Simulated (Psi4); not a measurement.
# C2H5BN (SMILES B[N]C=C): UHF/aug-cc-pVTZ (density fitting, sweep point 2)

What is the vertical ionisation energy of C2H5BN at UHF/aug-cc-pVTZ (density fitting, sweep point 2)? 

Program for the calculation: Psi4 1.11.

### 1 The system as given

C2H5BN has 9 atoms, charge 0, and is taken as a doublet. As SMILES, `B[N]C=C`. Geometry: relaxed at PBE0-D4/def2-TZVP.

Bond lengths: B1–N2 1.342 Å, N2–C3 1.284 Å, C3–C4 1.392 Å, B1–H5 1.202 Å, B1–H6 1.202 Å, C3–H7 1.093 Å, C4–H8 1.082 Å, C4–H9 1.083 Å. Angles: B1–N2–C3 179.9°, N2–C3–C4 123.6°, N2–B1–H5 119.4°, N2–B1–H6 119.4°, N2–C3–H7 118.2°, C4–C3–H7 118.1°, C3–C4–H8 120.6°, C3–C4–H9 120.2°, H5–B1–H6 121.3°, H8–C4–H9 119.2°.

### 2 A single-point energy at UHF/aug-cc-pVTZ (density fitting, sweep point 2)

calc.inp reads:

```
memory 1600 MB

molecule {
  0 2
  B     -0.864600     1.674800    -0.110400
  N     -0.486400     0.387700    -0.106200
  C     -0.126200    -0.844400    -0.102100
  C      1.161000    -1.270600     0.212300
  H     -1.300900     2.164000     0.896800
  H     -0.758900     2.316900    -1.120700
  H     -0.871400    -1.601800    -0.359600
  H      1.410600    -2.323300     0.200400
  H      1.925400    -0.549500     0.472300
  units angstrom
  symmetry c1
}

set {
  basis     aug-cc-pVTZ
  reference uhf
  puream    true
  scf_type  df
  maxiter   100
}

energy_value, wavefunction = energy("scf", return_wfn=True)
print_variables()
```

Command:

```console
psi4 -n 1 calc.inp calc.out
```

calc.out:

```text
[...]
  Running in c1 symmetry.
[...]
  Nuclear repulsion =   97.116740913893381
[...]
  Multiplicity = 2
[...]
  Nalpha       = 15
  Nbeta        = 14
[...]
    Number of basis functions: 299
[...]
   @DF-UHF iter   1:  -157.65055238810098   -1.01185e+00   1.52666e-03 ADIIS/DIIS
[...]
   @DF-UHF iter  12:  -157.80889610016163   -4.07366e-07   4.22819e-07 DIIS
[...]
   @S^2 Observed:                9.563458425E-01
[...]
    Orbital Energies [Eh]
    ---------------------
    Alpha Occupied:
       1A    -15.585020     2A    -11.282567     3A    -11.259270
       4A     -7.586433     5A     -1.248343     6A     -1.029165
       7A     -0.849460     8A     -0.719864     9A     -0.651863
      10A     -0.600592    11A     -0.588743    12A     -0.565684
      13A     -0.462400    14A     -0.432986    15A     -0.379385
    Alpha Virtual:
      16A      0.027249    17A      0.036660    18A      0.039683
      19A      0.045000    20A      0.053769    21A      0.057048
      22A      0.067835    23A      0.085073    24A      0.097667
      25A      0.104675    26A      0.114369    27A      0.115443
[...]
  @DF-UHF Final Energy:  -157.80889610016163
   => Energetics <=
    Nuclear Repulsion Energy =             97.1167409138933806
    One-Electron Energy =                -404.0864990995556809
    Two-Electron Energy =                 149.1608620855006393
    Total Energy =                       -157.8088961001616326
  UHF NO Occupations:
  HONO-2 :   13  A 1.9960090
  HONO-1 :   14  A 1.9038786
  HONO-0 :   15  A 1.0000000
  LUNO+0 :   16  A 0.0961214
  LUNO+1 :   17  A 0.0039910
[...]
 Multipole Moments:
 ------------------------------------------------------------------------------------
     Multipole            Electronic (a.u.)      Nuclear  (a.u.)        Total (a.u.)
 ------------------------------------------------------------------------------------
 L = 1.  Multiply by 2.5417464519 to convert [e a0] to [Debye]
 Dipole X            :         -1.0874948            1.4472987            0.3598040
 Dipole Y            :          0.6885399           -1.4884347           -0.7998948
 Dipole Z            :         -0.2417169            0.2782714            0.0365545
 Magnitude           :                                                    0.8778535
[...]
```

It took 8.1 s on 1 thread of Intel Xeon Platinum 8488C (Sapphire Rapids), shared host; peak memory 0.82 GiB.

### 3 The singlet cation

job.inp reads:

```
memory 1600 mb

molecule m {
  1 1
  B     -0.864600     1.674800    -0.110400
  N     -0.486400     0.387700    -0.106200
  C     -0.126200    -0.844400    -0.102100
  C      1.161000    -1.270600     0.212300
  H     -1.300900     2.164000     0.896800
  H     -0.758900     2.316900    -1.120700
  H     -0.871400    -1.601800    -0.359600
  H      1.410600    -2.323300     0.200400
  H      1.925400    -0.549500     0.472300
  symmetry c1
}

set basis aug-cc-pVTZ
set puream true
set scf_type df

result, w = energy('scf', return_wfn=True)
```

Command:

```console
psi4 job.inp job.out -n 1
```

job.out:

```text
[...]
  Running in c1 symmetry.
[...]
  Nuclear repulsion =   97.116740913893381
[...]
  Multiplicity = 1
[...]
  Nalpha       = 14
  Nbeta        = 14
[...]
    Number of basis functions: 299
[...]
   @DF-RHF iter   1:  -157.39158268522607   -7.52882e-01   1.05583e-03 ADIIS/DIIS
[...]
   @DF-RHF iter   8:  -157.48828680646093   -2.75484e-07   7.25675e-07 DIIS
[...]
    Orbital Energies [Eh]
    ---------------------
    Doubly Occupied:
       1A    -15.864063     2A    -11.584586     3A    -11.523760
       4A     -7.805037     5A     -1.477345     6A     -1.270072
       7A     -1.098382     8A     -0.968893     9A     -0.918033
      10A     -0.836761    11A     -0.775480    12A     -0.758000
      13A     -0.674506    14A     -0.640612
[...]
  @DF-RHF Final Energy:  -157.48828680646093
   => Energetics <=
    Nuclear Repulsion Energy =             97.1167409138933806
    One-Electron Energy =                -396.8194317124209078
    Two-Electron Energy =                 142.2144039920666216
    Total Energy =                       -157.4882868064609340
[...]
 Multipole Moments:
 ------------------------------------------------------------------------------------
     Multipole            Electronic (a.u.)      Nuclear  (a.u.)        Total (a.u.)
 ------------------------------------------------------------------------------------
 L = 1.  Multiply by 2.5417464519 to convert [e a0] to [Debye]
 Dipole X            :         -0.4069833            1.4472987            1.0403154
 Dipole Y            :          0.4241608           -1.4884347           -1.0642739
 Dipole Z            :         -0.0783838            0.2782714            0.1998876
 Magnitude           :                                                    1.5016291
[...]
```

Run time: 5.4 s. Hardware: 1 thread of Intel Xeon Platinum 8488C (Sapphire Rapids), shared host; peak memory 0.82 GiB.

### 4 What came out

At UHF/aug-cc-pVTZ (density fitting, sweep point 2):

| quantity | value |
| --- | --- |
| doublet C2H5BN: total energy | -157.80890 Eh |
| doublet C2H5BN: dipole moment | 2.23 D |
| doublet C2H5BN: HOMO energy (highest over α and β) | -10.32 eV |
| doublet C2H5BN: LUMO energy (lowest over α and β) | 0.74 eV |
| doublet C2H5BN: ⟨S²⟩ | 0.956 |
| singlet cation: total energy | -157.48829 Eh |
| singlet cation: HOMO energy | -17.43 eV |
| singlet cation: LUMO energy | -6.95 eV |
| singlet cation: HOMO–LUMO gap | 10.48 eV |
| vertical ionisation energy (to the singlet cation) | 8.724 eV |

In words: The vertical ionisation energy comes to 8.72 eV (201 kcal/mol). ⟨S²⟩ (doublet C2H5BN) is 0.96 where a pure doublet has 0.75: the reference is spin-contaminated.
